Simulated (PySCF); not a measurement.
# GeSiNH5O (SMILES [NH2][GeH]1[O][SiH2]1): levels of theory compared

We compute a comparison of 5 runs (HF/STO-3G, HF/6-31G*, HF/def2-SVP, HF/def2-TZVP, MP2/3-21G) of GeSiNH5O. Input form: a Python script.

Program for the calculation: PySCF 2.14.0.

## 1. The structure to begin with

GeSiNH5O has 9 atoms, charge 0, and is taken as a singlet. As SMILES, `[NH2][GeH]1[O][SiH2]1`. Geometry: relaxed at PBE0-D4/def2-TZVP. This is one conformer, not always the lowest.

Bond lengths: N1–Ge2 1.814 Å, Ge2–O3 1.897 Å, Ge2–Si4 2.258 Å, O3–Si4 1.648 Å, N1–H5 1.008 Å, N1–H6 1.007 Å, Ge2–H7 1.535 Å, Si4–H8 1.487 Å, Si4–H9 1.487 Å. Some angles: N1–Ge2–O3 110.3°, N1–Ge2–Si4 124.5°, O3–Ge2–Si4 45.7°, Ge2–O3–Si4 78.8°, Ge2–Si4–O3 55.5°, N1–Ge2–H7 107.3°, O3–Ge2–H7 108.0°, Si4–Ge2–H7 126.7°, Ge2–N1–H5 117.3°, Ge2–N1–H6 118.7°.

## 2. Energy and gradient at HF/STO-3G (run 1)

Input file run.py:

```python
from pyscf import gto, scf

molecule = gto.Mole()
molecule.atom = '''
N     -0.611300     1.281200    -1.252800
Ge     0.478300     0.540700    -0.006400
O      0.756700    -1.296900    -0.385700
Si     0.040700    -1.380500     1.096300
H     -0.324400     2.159200    -1.655200
H     -1.606700     1.250700    -1.105300
H      1.833500     1.255000    -0.102900
H     -1.327100    -1.960000     1.162200
H      0.848600    -1.895900     2.232700
'''
molecule.max_memory = 1860
molecule.basis = 'sto-3g'
molecule.charge = 0
molecule.verbose = 3
molecule.build()

myscf = scf.RHF(molecule)
myscf.conv_tol = 1e-10
myscf.kernel()
if not myscf.converged:
    myscf = myscf.newton().run(myscf.mo_coeff, myscf.mo_occ)

e_final = myscf.e_tot
print(f'total energy: {e_final:.8f} hartree')
grad = myscf.nuc_grad_method().kernel()
myscf.analyze()
```

Run with:

```console
$ OMP_NUM_THREADS=1 python run.py
```

The log of the run:

```text
converged SCF energy = -2467.81580704358
[... 11 lines left out ...]
MO #2   energy= -67.993898940316   occ= 2
[... 7 lines left out ...]
MO #10  energy= -5.98064461335229  occ= 2
[... 7 lines left out ...]
MO #18  energy= -1.04083712172125  occ= 2
[... 7 lines left out ...]
MO #26  energy= -0.56649036870828  occ= 2
[... 7 lines left out ...]
MO #34  energy= 0.259833765704658  occ= 0
[... 7 lines left out ...]
MO #42  energy= 0.801620756737246  occ= 0
[... 10 lines left out ...]
Dipole moment(X, Y, Z, Debye): -1.10972,  1.48233,  2.53778
```

It took 2.8 s on 1 thread of Arm Neoverse V1, shared host; peak memory 0.15 GiB.

## 3. Energy and forces at HF/6-31G(d) (spherical functions) (run 2)

Input file calc.py:

```python
from pyscf import gto, scf

mol = gto.M(
    atom='''
N     -0.611300     1.281200    -1.252800
Ge     0.478300     0.540700    -0.006400
O      0.756700    -1.296900    -0.385700
Si     0.040700    -1.380500     1.096300
H     -0.324400     2.159200    -1.655200
H     -1.606700     1.250700    -1.105300
H      1.833500     1.255000    -0.102900
H     -1.327100    -1.960000     1.162200
H      0.848600    -1.895900     2.232700
''',
    charge=0,
    basis='6-31g*',
    max_memory=1860,
    verbose=4,
    spin=0,
)

hf = scf.RHF(mol)
hf.conv_tol = 1e-10
hf.kernel()
if not hf.converged:
    hf = hf.newton().run(hf.mo_coeff, hf.mo_occ)

energy = hf.e_tot
print(f'total energy: {energy:.8f} hartree')
grad = hf.nuc_grad_method().kernel()
hf.analyze()
```

Run with:

```console
$ OMP_NUM_THREADS=1 python calc.py
```

The log of the run:

```text
PySCF version 2.14.0

[... 91 lines left out ...]
MO #3   energy= -52.1978572860686  occ= 2
[... 16 lines left out ...]
MO #20  energy= -1.65080120446687  occ= 2
[... 16 lines left out ...]
MO #37  energy= 0.187244424681802  occ= 0
[... 16 lines left out ...]
MO #54  energy= 0.776619293626624  occ= 0
[... 16 lines left out ...]
MO #71  energy= 1.53570940662948   occ= 0
[... 16 lines left out ...]
MO #88  energy= 4.01574286669146   occ= 0
[... 100 lines left out ...]
Dipole moment(X, Y, Z, Debye): -1.43621,  2.62621,  1.83481
```

Wall time 16 s (1 thread of Arm Neoverse V1, shared host); peak memory 0.21 GiB.

Runs 3 to 4 aren't shown in full; the table further down has their settings and results.

## 4. Energy and gradient at MP2/3-21G (run 5)

Input file job.py:

```python
# [NH2][GeH]1[O][SiH2]1
from pyscf import gto, mp

mol = gto.M(
    atom=[
    ('N', (-0.611300, 1.281200, -1.252800)),
    ('Ge', (0.478300, 0.540700, -0.006400)),
    ('O', (0.756700, -1.296900, -0.385700)),
    ('Si', (0.040700, -1.380500, 1.096300)),
    ('H', (-0.324400, 2.159200, -1.655200)),
    ('H', (-1.606700, 1.250700, -1.105300)),
    ('H', (1.833500, 1.255000, -0.102900)),
    ('H', (-1.327100, -1.960000, 1.162200)),
    ('H', (0.848600, -1.895900, 2.232700)),
],
    max_memory=1860,
    basis='3-21g',
    verbose=4,
)

mf = mol.RHF()
mf.conv_tol = 1e-10
mf.kernel()
if not mf.converged:
    mf = mf.newton().run(mf.mo_coeff, mf.mo_occ)

pt = mp.MP2(mf, frozen=16).run()
e_final = pt.e_tot
print('Final energy', e_final)
grad = pt.nuc_grad_method().kernel()
mf.analyze()
```

Run with:

```console
$ OMP_NUM_THREADS=1 python job.py
```

The log of the run:

```text
PySCF version 2.14.0

[... 87 lines left out ...]
Two-electron Energy =                 1347.975065750229760
[... 14 lines left out ...]
MO #11  energy= -5.13616405804674  occ= 2
[... 12 lines left out ...]
MO #24  energy= -0.717713510562779 occ= 2
[... 12 lines left out ...]
MO #37  energy= 0.226223886232425  occ= 0
[... 12 lines left out ...]
MO #50  energy= 0.665993696376725  occ= 0
[... 12 lines left out ...]
MO #63  energy= 3.06119447446962   occ= 0
[... 75 lines left out ...]
Dipole moment(X, Y, Z, Debye): -1.73537,  3.22765,  2.30747
```

It took 4.8 s on 1 thread of Arm Neoverse V1, shared host; peak memory 0.35 GiB.

## 5. The series

```
run                            level  frozen core orbitals   energy (Eh)  dipole moment (D) of the reference  HOMO energy (eV)  LUMO energy (eV)  wall time
  1                        HF/STO-3G                     –  -2467.815807                                3.14             -5.49              7.07      2.8 s
  2  HF/6-31G* (spherical functions)                     –  -2496.209150                                3.51             -9.06              2.51       16 s
  3                      HF/def2-SVP                     –  -2496.068410                                3.44             -9.16              2.64       11 s
  4                     HF/def2-TZVP                     –  -2496.611592                                3.10             -9.17              2.38       65 s
  5                        MP2/3-21G                    16  -2484.576085                                4.33             -8.96              2.22      4.8 s
```

## 6. What came out

| quantity | value |
| --- | --- |
| run 5: total energy | -2484.57608 Eh |
| run 5: dipole moment (Hartree–Fock density) | 4.33 D |
| run 5: HOMO energy (Hartree–Fock orbitals) | -8.96 eV |
| run 5: LUMO energy (Hartree–Fock orbitals) | 2.22 eV |
| run 5: HOMO–LUMO gap (Hartree–Fock orbitals) | 11.18 eV |
| run 5: correlation energy (16 core orbitals frozen) | -341.0 mEh |
| run 5: largest force on an atom | 3.598 eV/Å |

Over runs 1, 2, 3, 4 the dipole moment (its size) runs from 3.10 D (HF/def2-TZVP) to 3.51 D (HF/6-31G*). Over runs 1, 2, 3, 4 the HOMO–LUMO gap runs from 11.55 eV (HF/def2-TZVP) to 12.56 eV (HF/STO-3G). In run 1 the basis is minimal, so the values are rough. All runs together took 1.7 min, the longest 65 s.
